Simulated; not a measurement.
# Si3As: from a guess to a relaxed structure

Where does this trial cell of Si3As go when cell and atoms are let free?

Program: an electronic-structure code. Level of theory: DFT PBE, scalar-relativistic, plane waves, PAW. These are calculated values, not measurements.

## Step 1: Starting point

The structure is cubic, space group Pm-3m (No. 221). The conventional cell has a = 4.312 Å, b = 4.312 Å, c = 4.312 Å, α = 90.00°, β = 90.00°, γ = 90.00°. Around Si (site symmetry 4/mmm) lie 8 Si at 3.05 Å and 4 As at 3.05 Å. As (site symmetry m-3m) has 12 Si at 3.05 Å as nearest neighbours.

Structure file:

```
Si As
1.0
     4.31171    0.00000    0.00000
     0.00000    4.31171    0.00000
     0.00000    0.00000    4.31171
Si As
3 1
Direct
  0.50000 0.00000 0.00000
  0.00000 0.50000 0.00000
  0.00000 0.00000 0.50000
  0.50000 0.50000 0.50000
```

A structure generator made this guess: random cell by space group and Wyckoff sites (Pm-3m, No. 221). Its size is a rough estimate.

## Step 2: Probe: one point on a coarse mesh

Input file input.yaml:

```yaml
crystal:
  lattice:
    - [4.31171338, 0.0, 0.0]
    - [0.0, 4.31171338, 0.0]
    - [0.0, 0.0, 4.31171338]
  atoms:
    - { symbol: Si, position: [0.5, 0.0, 0.0] }
    - { symbol: Si, position: [0.0, 0.5, 0.0] }
    - { symbol: Si, position: [0.0, 0.0, 0.5] }
    - { symbol: As, position: [0.5, 0.5, 0.5] }
basis:
  ecutwfc: 420
kpoints:
  mp_grid: { grid: [4, 4, 4] }
hamiltonian:
  xc: pbe
scf:
  occupations: { method: gaussian, width: 0.1 }
  lower_state_search: "off"
output:
  forces: true
  stress: true
  eigenvalues: true
```

Started as:

```bash
$ dft run input.yaml --threads 1 --pin off --max-ram 2560MiB --backend cpu --events-out ev --progress --plain --runs-dir out
```

Log:

```text
[... 31 lines left out ...]
SCF 1 converged in 6 iterations: F = -6760.587240 eV  dr2 = 6.94e-8
SCF converged after 6 iterations
Free energy (F): -6760.587240 eV
Harris-Foulkes:  -6760.587240 eV  (|F-HF|=4.64e-8)
Internal energy: -6760.570952 eV  (E = F + TS)
E sigma→0 (E₀):  -6760.579096 eV
Entropy (-TS):   -0.016288 eV (-4.072 meV/atom)
Fermi energy:    7.992433 eV
--- Per-component energies (eV) ---
  E_band       = -231.565679
  E_kinetic    = 207.896760
  E_local      = -2194.167666  (includes V_loc(G=0)·N_el)
  E_nonlocal   = -594.477647
  E_hartree    = 1166.531377
  E_xc         = -240.215362
  E_vxc        = -213.040416  (∫ρ·V_xc dr)
  E_paw        = -3369.162546  (= ΣΔE_a)
  E_vpaw       = 229.160999  (= ΣTr[D̂ρ^β])
  E_aug_tail   = 0.000032  (compensation charges beyond the density's cutoff)
  E_ewald      = -1736.975900
  E_smearing   = -0.016288  (= −TS)
  E_closure    = -0.000000  (closes the sum)
  Σ components = -6760.587240   (vs F -6760.587240, Δ=0.00e0)
--- Forces (eV/Å), atoms counted from 1 ---
  atom   1  Si    -0.00000000     0.00000000     0.00000000
  atom   2  Si    -0.00000000     0.00000000     0.00000000
  atom   3  Si    -0.00000000    -0.00000000     0.00000000
  atom   4  As     0.00000000    -0.00000000    -0.00000000
  max |Σ_I F_I| component: 2.54e-30 eV/Å
--- Stress (GPa, compression-positive) ---
      -10.643602       0.000000       0.000000
       -0.000000     -10.643602       0.000000
        0.000000       0.000000     -10.643602
  P = ⅓ Tr σ = -10.6436 GPa (-106.436 kbar)
--- Band table (eV; the first three rows and the last of 10) ---
  k-point 0: bands = ["-28.0349", "-28.0349", "-28.0343", "-28.0343", "-28.0343", "-4.8745", "0.6403", "3.3030", "3.3030", "3.6772", "3.6772", "3.6772", "9.5053", "9.5053", "9.5053", "10.2751", "10.2751", "10.2751"]
  k-point 1: bands = ["-28.0349", "-28.0347", "-28.0343", "-28.0343", "-28.0342", "-4.4683", "-0.5507", "2.0322", "3.5886", "4.1332", "4.1332", "7.0121", "7.8150", "7.8150", "7.9817", "8.6186", "10.3488", "10.3488"]
  k-point 2: bands = ["-28.0349", "-28.0345", "-28.0344", "-28.0344", "-28.0342", "-3.7499", "-1.9881", "2.1273", "3.9721", "5.1847", "5.1847", "5.9456", "5.9456", "6.8656", "7.4617", "10.8976", "10.9163", "11.2319"]
  k-point 9: bands = ["-28.0345", "-28.0345", "-28.0345", "-28.0342", "-28.0342", "-2.4744", "1.0996", "1.0996", "1.0996", "2.4623", "2.4623", "2.4623", "2.9755", "12.6449", "12.6449", "12.6449", "13.8940", "13.8940"]
```

Wall time 1.4 s (1 thread of AMD EPYC 9R45 (Zen 5), shared host); peak memory 0.36 GiB.

From the probe: pressure -10.6 GPa, largest force 0.00 eV/Å, gap on this mesh none (metal). A guess like this is first relaxed loosely on the coarse mesh.

## Step 3: A loose first relaxation

input.yaml, as its differences from that of step 2:

```diff
@@ -23 +23,6 @@
   eigenvalues: true
+relax:
+  adjacent_minimum: "off"
+  f_tol: 0.04
+  max_steps: 70
+  cell: { stress_tol: 0.4 }
```

Started as:

```bash
$ dft run input.yaml --threads 1 --pin off --max-ram 2560MiB --backend cpu --events-out ev --progress --plain --runs-dir out
```

Log:

```text
Warning: RAYON_NUM_THREADS=1 ignored (pool sized by the plan → 1); use --threads N
Engine: dft, x86_64-unknown-linux-gnu
Pseudopotentials: kind: paw
Pseudopotential: Si, paw, valence charge 4, recommended cutoff 420 eV (normal), Si.paw
Pseudopotential: As, paw, valence charge 15, recommended cutoff 420 eV (normal), As.paw
Functional definition: PBE
  parameter kappa = 0.804
  parameter beta = 0.06672455060314922
  exchange = pbe_x(kappa = kappa, mu = beta*pi^2/3)
  correlation = pbe_c(beta = beta)
Crystal: 4 atoms, lattice volume = 80.159 Å³
Basis set: ecut = 420 eV, 1551 PW (Γ), exchange–correlation on 60×60×60 points (8 copies of the dense FFT grid, shifted against one another)
Bands: 18, of which v1, the nominal top of the filled ones, is band 14 counted from 1 (13 counted from 0)
Symmetry: 48 space group operations
Space group: Pm-3m (ITA 221), of the structure as read, at distance tolerance 4.3e-5 Å
k-points: 10 of 64
Non-local potential: Si, projectors of the file, l = 0: 2, l = 1: 2, l = 2: 2
Non-local potential: As, projectors of the file, l = 0: 2, l = 1: 2, l = 2: 3, l = 3: 1
PAW form: soft (Blöchl's): semilocal exchange-correlation on the pseudo side does not see the compensation charge
PAW one-centre angular grid: Si, 110 points (default); XC on 64 Gauss nodes
PAW one-centre angular grid: As, 590 points (default); XC on 64 Gauss nodes
Initial density: superposition of atomic densities (neutral atoms: chi_scale 0, normalization atom), corrected by the library's trained network
Initial wavefunctions: pseudopotential atomic-orbital guess
Functional: x = pbe(κ = 0.804, μ = 0.2195149727645171), c = pbe(β = 0.06672455060314922)
SCF iter   1: F=—  HF=-6760.590177 eV  |F-HF|=—  |Δ(HF+E_count)|=         —  Δρ=2.22e-3  dr2=9.37e-3  ethr=1.77e-3  ⟨swp⟩=5.9  Hψ=912  notcnv=0
preconditioner: auto → Kerker (q_TF=auto, 2.276 Å⁻¹)  [metal: Δε(μ)=0.026 eV  Ē_g=7.102 eV  σ=0.100 eV  W_gap=0.15  n_scr=18 (ndim 8)  ℏωp=17.1 eV  f_vac=0.000  D(μ)=3.26/eV (n_scr^D=26)]
SCF iter   2: F=—  HF=-6760.588397 eV  |F-HF|=—  |Δ(HF+E_count)|=   1.78e-3  Δρ=1.46e-3  dr2=4.30e-3  ethr=3.47e-5  ⟨swp⟩=1.1  Hψ=261  notcnv=0
SCF iter   3: F=—  HF=-6760.587131 eV  |F-HF|=—  |Δ(HF+E_count)|=   1.27e-3  Δρ=2.66e-4  dr2=5.91e-5  ethr=1.59e-5  ⟨swp⟩=2.1  Hψ=249  notcnv=0
SCF iter   4: F=—  HF=-6760.587257 eV  |F-HF|=—  |Δ(HF+E_count)|=   1.26e-4  Δρ=9.06e-5  dr2=1.51e-5  ethr=2.19e-7  ⟨swp⟩=2.1  Hψ=306  notcnv=0
SCF iter   5: F=—  HF=-6760.587239 eV  |F-HF|=—  |Δ(HF+E_count)|=   1.73e-5  Δρ=4.17e-5  dr2=1.58e-6  ethr=5.59e-8  ⟨swp⟩=2.0  Hψ=292  notcnv=0
SCF iter   6: F=-6760.587240 eV  HF=-6760.587240 eV  |F-HF|=4.64e-8  |Δ(HF+E_count)|=   4.67e-8  Δρ=1.09e-5  dr2=6.94e-8  ethr=3.70e-10  ⟨swp⟩=5.2  Hψ=857  notcnv=0
SCF 1 converged in 6 iterations: F = -6760.587240 eV  dr2 = 6.94e-8
relax step   1: F+E_penalty+E_count = -6760.58723959 eV  Δ(F+E_penalty+E_count) = +0.000e0 eV  max|allowed force component| = 1.339e-30 eV/Å  Δτ_max = 0.0000 Å  P = -10.644 GPa  Ω = 80.159 Å³  (6 SCF iters, dr2 threshold 1.00e-7 eV, accepted)
Crystal: 4 atoms, lattice volume = 68.998 Å³
Basis set: ecut = 420 eV, 1357 PW (Γ), exchange–correlation on 60×60×60 points (8 copies of the dense FFT grid, shifted against one another)
Initial density: handed on by an earlier stage of this run
Initial wavefunctions: those handed on with the density
iter 1 solved again at ethr=1.11e-4 eV; its pass at ethr=3.10e-3 eV (dr2=3.00e-2 eV) is discarded
SCF iter   1: F=—  HF=-6761.096761 eV  |F-HF|=—  |Δ(HF+E_count)|=         —  Δρ=3.92e-3  dr2=3.03e-2  ethr=1.11e-4  ⟨swp⟩=1.0  Hψ=1086  notcnv=0
preconditioner: auto → Kerker (q_TF=auto, 2.333 Å⁻¹)  [metal: Δε(μ)=0.023 eV  Ē_g=7.784 eV  σ=0.100 eV  W_gap=0.13  n_scr=18 (ndim 8)  ℏωp=18.4 eV  f_vac=0.000  D(μ)=3.74/eV (n_scr^D=32)]
SCF iter   2: F=—  HF=-6761.090327 eV  |F-HF|=—  |Δ(HF+E_count)|=   6.43e-3  Δρ=2.01e-3  dr2=7.82e-3  ethr=1.11e-4  ⟨swp⟩=1.3  Hψ=183  notcnv=0
preconditioner: auto → Resta (q_TF=auto, 2.333 Å⁻¹)  ε∞=6.6  [insulator: Δε(μ)=0.651 eV  Ē_g=7.771 eV  σ=0.100 eV  W_gap=0.51  n_scr=18 (ndim 8)  ℏωp=18.4 eV  f_vac=0.000  D(μ)=3.67/eV (n_scr^D=32)  ε∞_Penn≈6.6]
SCF iter   3: F=—  HF=-6761.088323 eV  |F-HF|=—  |Δ(HF+E_count)|=   2.00e-3  Δρ=5.10e-4  dr2=2.27e-4  ethr=2.90e-5  ⟨swp⟩=2.6  Hψ=303  notcnv=0
SCF iter   4: F=—  HF=-6761.088272 eV  |F-HF|=—  |Δ(HF+E_count)|=   5.13e-5  Δρ=2.18e-4  dr2=3.86e-5  ethr=8.42e-7  ⟨swp⟩=2.0  Hψ=299  notcnv=0
SCF iter   5: F=—  HF=-6761.088262 eV  |F-HF|=—  |Δ(HF+E_count)|=   9.76e-6  Δρ=4.88e-5  dr2=1.70e-6  ethr=1.43e-7  ⟨swp⟩=2.5  Hψ=311  notcnv=0
SCF iter   6: F=-6761.088262 eV  HF=-6761.088262 eV  |F-HF|=1.78e-8  |Δ(HF+E_count)|=   2.98e-8  Δρ=7.88e-6  dr2=5.45e-8  ethr=1.48e-9  ⟨swp⟩=5.6  Hψ=854  notcnv=0
SCF 2 converged in 6 iterations: F = -6761.088262 eV  dr2 = 5.45e-8
relax step   2: F+E_penalty+E_count = -6761.08826229 eV  Δ(F+E_penalty+E_count) = -5.010e-1 eV  max|allowed force component| = 1.118e-30 eV/Å  Δτ_max = 0.0000 Å  P = -2.644 GPa  Ω = 68.998 Å³  energy of the carried Pulay correction = +1.228e-3 eV  (6 SCF iters, dr2 threshold 4.00e-7 eV, accepted)
Crystal: 4 atoms, lattice volume = 65.967 Å³
Basis set: ecut = 420 eV, 1309 PW (Γ), exchange–correlation on 60×60×60 points (8 copies of the dense FFT grid, shifted against one another)
iter 1 solved again at ethr=7.07e-6 eV; its pass at ethr=3.10e-3 eV (dr2=1.91e-3 eV) is discarded
SCF iter   1: F=—  HF=-6761.109444 eV  |F-HF|=—  |Δ(HF+E_count)|=         —  Δρ=1.25e-3  dr2=1.95e-3  ethr=7.07e-6  ⟨swp⟩=1.1  Hψ=1082  notcnv=0
preconditioner: auto → Kerker (q_TF=auto, 2.351 Å⁻¹)  [metal: Δε(μ)=0.044 eV  Ē_g=7.998 eV  σ=0.100 eV  W_gap=0.24  n_scr=18 (ndim 8)  ℏωp=18.9 eV  f_vac=0.000  D(μ)=4.22/eV (n_scr^D=32)]
SCF iter   2: F=—  HF=-6761.109066 eV  |F-HF|=—  |Δ(HF+E_count)|=   3.78e-4  Δρ=7.19e-4  dr2=5.25e-4  ethr=7.07e-6  ⟨swp⟩=1.1  Hψ=181  notcnv=0
SCF iter   3: F=—  HF=-6761.108954 eV  |F-HF|=—  |Δ(HF+E_count)|=   1.12e-4  Δρ=1.79e-4  dr2=2.18e-5  ethr=1.94e-6  ⟨swp⟩=2.5  Hψ=306  notcnv=0
SCF iter   4: F=—  HF=-6761.108963 eV  |F-HF|=—  |Δ(HF+E_count)|=   8.87e-6  Δρ=5.33e-5  dr2=2.66e-6  ethr=8.08e-8  ⟨swp⟩=2.0  Hψ=304  notcnv=0
SCF iter   5: F=-6761.108960 eV  HF=-6761.108960 eV  |F-HF|=8.02e-10  |Δ(HF+E_count)|=   2.82e-6  Δρ=1.60e-5  dr2=1.41e-7  ethr=1.48e-9  ⟨swp⟩=5.9  Hψ=858  notcnv=0
SCF 3 converged in 5 iterations: F = -6761.108960 eV  dr2 = 1.41e-7
relax step   3: F+E_penalty+E_count = -6761.10896021 eV  Δ(F+E_penalty+E_count) = -2.070e-2 eV  max|allowed force component| = 2.013e-31 eV/Å  Δτ_max = 0.0000 Å  P = +0.579 GPa  Ω = 65.967 Å³  energy of the carried Pulay correction = +1.594e-3 eV  (5 SCF iters, dr2 threshold 4.00e-7 eV, accepted)
Crystal: 4 atoms, lattice volume = 66.492 Å³
iter 1 solved again at ethr=2.77e-7 eV; its pass at ethr=3.10e-3 eV (dr2=7.48e-5 eV) is discarded
SCF iter   1: F=—  HF=-6761.109805 eV  |F-HF|=—  |Δ(HF+E_count)|=         —  Δρ=2.43e-4  dr2=7.53e-5  ethr=2.77e-7  ⟨swp⟩=2.0  Hψ=1056  notcnv=0
preconditioner: auto → Kerker (q_TF=auto, 2.348 Å⁻¹)  [metal: Δε(μ)=0.032 eV  Ē_g=7.957 eV  σ=0.100 eV  W_gap=0.18  n_scr=18 (ndim 8)  ℏωp=18.8 eV  f_vac=0.000  D(μ)=4.06/eV (n_scr^D=32)]
SCF iter   2: F=—  HF=-6761.109811 eV  |F-HF|=—  |Δ(HF+E_count)|=   5.12e-6  Δρ=1.39e-4  dr2=2.00e-5  ethr=2.77e-7  ⟨swp⟩=1.1  Hψ=181  notcnv=0
SCF iter   3: F=—  HF=-6761.109806 eV  |F-HF|=—  |Δ(HF+E_count)|=   4.44e-6  Δρ=3.44e-5  dr2=8.29e-7  ethr=7.40e-8  ⟨swp⟩=2.6  Hψ=306  notcnv=0
SCF iter   4: F=-6761.109806 eV  HF=-6761.109806 eV  |F-HF|=1.98e-7  |Δ(HF+E_count)|=   2.37e-7  Δρ=1.09e-5  dr2=1.08e-7  ethr=1.48e-9  ⟨swp⟩=5.3  Hψ=837  notcnv=0
SCF 4 converged in 4 iterations: F = -6761.109806 eV  dr2 = 1.08e-7
relax step   4: F+E_penalty+E_count = -6761.10980563 eV  Δ(F+E_penalty+E_count) = -8.454e-4 eV  max|allowed force component| = 5.670e-31 eV/Å  Δτ_max = 0.0000 Å  P = -0.020 GPa  Ω = 66.492 Å³  energy of the carried Pulay correction = +1.529e-3 eV  (4 SCF iters, dr2 threshold 4.00e-7 eV, accepted)
Initial wavefunctions: pseudopotential atomic-orbital guess (no wavefunctions were taken with the density)
iter 1 solved again at ethr=6.05e-9 eV; its pass at ethr=3.10e-3 eV (dr2=1.63e-6 eV) is discarded
SCF iter   1: F=—  HF=-6761.108947 eV  |F-HF|=—  |Δ(HF+E_count)|=         —  Δρ=5.81e-5  dr2=6.36e-7  ethr=6.05e-9  ⟨swp⟩=3.1  Hψ=1502  notcnv=0
preconditioner: auto → Kerker (q_TF=auto, 2.348 Å⁻¹)  [metal: Δε(μ)=0.030 eV  Ē_g=7.957 eV  σ=0.100 eV  W_gap=0.17  n_scr=18 (ndim 8)  ℏωp=18.8 eV  f_vac=0.000  D(μ)=4.09/eV (n_scr^D=32)]
SCF iter   2: F=—  HF=-6761.108967 eV  |F-HF|=—  |Δ(HF+E_count)|=   2.03e-5  Δρ=3.83e-5  dr2=4.61e-7  ethr=2.36e-9  ⟨swp⟩=2.1  Hψ=264  notcnv=0
SCF iter   3: F=—  HF=-6761.108968 eV  |F-HF|=—  |Δ(HF+E_count)|=   3.43e-7  Δρ=1.48e-5  dr2=6.04e-8  ethr=1.71e-9  ⟨swp⟩=2.5  Hψ=243  notcnv=0
SCF iter   4: F=—  HF=-6761.108968 eV  |F-HF|=—  |Δ(HF+E_count)|=   4.87e-9  Δρ=2.95e-6  dr2=3.71e-9  ethr=2.24e-10  ⟨swp⟩=2.7  Hψ=301  notcnv=0
SCF iter   5: F=-6761.108968 eV  HF=-6761.108968 eV  |F-HF|=9.09e-13  |Δ(HF+E_count)|=  8.56e-10  Δρ=3.68e-7  dr2=8.49e-11  ethr=9.48e-12  ⟨swp⟩=4.1  Hψ=559  notcnv=0
SCF 5 converged in 5 iterations: F = -6761.108968 eV  dr2 = 8.49e-11
relax step   5: F+E_penalty+E_count = -6761.10896779 eV  Δ(F+E_penalty+E_count) = +8.378e-4 eV  max|allowed force component| = 2.424e-31 eV/Å  Δτ_max = 0.0000 Å  P = -0.031 GPa  Ω = 66.492 Å³  stress off target by 3.07e-2 GPa  SCF on the basis re-selected at this cell (its energy is not comparable with the rows above)  (5 SCF iters)
basis re-selected at this cell: Δ(F+E_penalty+E_count) = +8.378e-4 eV, ΔP = -0.011 GPa vs the last step (what re-selecting the basis moved, of the pressure what is left beyond the Pulay correction that the steps carried, after the strain that the cell walked since its last selection, with what the two solves' SCF thresholds leave and, on support functions, any second-order correction that the steps lacked; it is no measure of the basis error at this ecutwfc). This SCF's stress stands 3.07e-2 GPa from its target on what of the cell is left free (relax.cell.stress_tol is 4.00e-1 GPa) and its largest allowed force component is 2.42e-31 eV/Å (relax.f_tol is 4.00e-2 eV/Å): within both
SCF converged after 5 iterations
Free energy (F): -6761.108968 eV
Harris-Foulkes:  -6761.108968 eV  (|F-HF|=9.09e-13)
Internal energy: -6761.088530 eV  (E = F + TS)
E sigma→0 (E₀):  -6761.098749 eV
Entropy (-TS):   -0.020438 eV (-5.109 meV/atom)
Fermi energy:    10.284227 eV
--- Per-component energies (eV) ---
  E_band       = -174.882887
  E_kinetic    = 219.722947
  E_local      = -2036.838499  (includes V_loc(G=0)·N_el)
  E_nonlocal   = -593.531122
  E_hartree    = 1113.888235
  E_xc         = -245.793570
  E_vxc        = -220.537603  (∫ρ·V_xc dr)
  E_paw        = -3369.888693  (= ΣΔE_a)
  E_vpaw       = 228.524817  (= ΣTr[D̂ρ^β])
  E_aug_tail   = 0.000030  (compensation charges beyond the density's cutoff)
  E_ewald      = -1848.647857
  E_smearing   = -0.020438  (= −TS)
  E_closure    = 0.000000  (closes the sum)
  Σ components = -6761.108968   (vs F -6761.108968, Δ=0.00e0)
--- Forces (eV/Å), atoms counted from 1 ---
  atom   1  Si    -0.00000000     0.00000000     0.00000000
  atom   2  Si     0.00000000     0.00000000    -0.00000000
  atom   3  Si     0.00000000     0.00000000     0.00000000
  atom   4  As     0.00000000     0.00000000    -0.00000000
  max |Σ_I F_I| component: 3.94e-31 eV/Å
--- Stress (GPa, compression-positive) ---
       -0.030701       0.000000      -0.000000
       -0.000000      -0.030701       0.000000
       -0.000000       0.000000      -0.030701
  P = ⅓ Tr σ = -0.0307 GPa (-0.307 kbar)
--- Band table (eV; the first three rows and the last of 10) ---
  k-point 0: bands = ["-25.6568", "-25.6568", "-25.6561", "-25.6561", "-25.6561", "-3.8983", "3.2029", "5.2245", "5.2245", "5.2245", "5.8862", "5.8862", "12.2971", "12.2971", "12.2971", "13.1095", "13.1095", "13.1095"]
  k-point 1: bands = ["-25.6567", "-25.6563", "-25.6563", "-25.6562", "-25.6561", "-3.3986", "1.1572", "4.5602", "5.7470", "5.7470", "6.3231", "9.7865", "10.0312", "10.0312", "10.2646", "11.0181", "13.2256", "13.2256"]
  k-point 2: bands = ["-25.6567", "-25.6564", "-25.6564", "-25.6561", "-25.6555", "-2.4293", "-0.7856", "4.9770", "6.9549", "6.9549", "7.0511", "7.8354", "7.8354", "8.7836", "9.3860", "14.2875", "14.2875", "14.5571"]
  k-point 9: bands = ["-25.6568", "-25.6568", "-25.6568", "-25.6549", "-25.6549", "-0.5021", "3.1624", "3.1624", "3.1624", "3.7401", "3.7401", "3.7401", "4.3747", "16.3334", "16.3334", "16.3334", "17.6706", "17.6706"]
--- Relaxed structure (4 steps of the walk, 4 accepted, 1 SCFs on fresh bases) ---
  F+E_penalty+E_count = -6761.10896779 eV   max|allowed force component| = 2.424e-31 eV/Å   (the final SCF, on the basis selected at the relaxed cell)
  cell:  # Å, volume = 66.4919 Å³
    - [4.0512541092605066, 5.111739060727788e-33, 1.0271626370065257e-33]
    - [2.5438324682114738e-33, 4.0512541092605066, 0.0]
    - [0.0, 0.0, 4.0512541092605066]
  atoms:
    - { symbol: Si, position: [0.5, -1.7448200244849496e-37, 1.62849868951898e-36] }
    - { symbol: Si, position: [-3.070883243093631e-35, 0.5, 1.6284986895190206e-36] }
    - { symbol: Si, position: [-2.5125408352585113e-35, 1.454016687069344e-36, 0.5] }
    - { symbol: As, position: [0.5, 0.5, 0.5] }
```

Wall time 2.2 s (1 thread of AMD EPYC 9R45 (Zen 5), shared host); peak memory 0.39 GiB.

Step by step:

| step | E - E(step 1) (eV/cell) | largest force component (eV/Å) | pressure (GPa) | volume (Å³) |
| --- | --- | --- | --- | --- |
| 1 | 0.0000 | 0.0000 | -10.64 | 80.16 |
| 2 | -0.5010 | 0.0000 | -2.64 | 69.00 |
| 3 | -0.5217 | 0.0000 | 0.58 | 65.97 |
| 4 | -0.5226 | 0.0000 | -0.02 | 66.49 |
| 5 | -0.5217 | 0.0000 | -0.03 | 66.49 |

Step 1 is the start. Step 5 repeats the geometry before it on a plane-wave basis chosen anew for that cell, so its energy need not be comparable with the rows above.

|  | before | after | change |
| --- | --- | --- | --- |
| a (Å) | 4.312 | 4.051 | -6.0 % |
| b (Å) | 4.312 | 4.051 | -6.0 % |
| c (Å) | 4.312 | 4.051 | -6.0 % |
| volume (Å³/atom) | 20.04 | 16.62 | -17.0 % |
| shortest distance (Å) | 3.049 | 2.865 | -6.0 % |
| space group (0.01 Å) | Pm-3m | Pm-3m | same |

Forces and stress were held to the start's 48 operations: a distortion of lower symmetry was not tested.

(Part 1 of 2 ends here.)
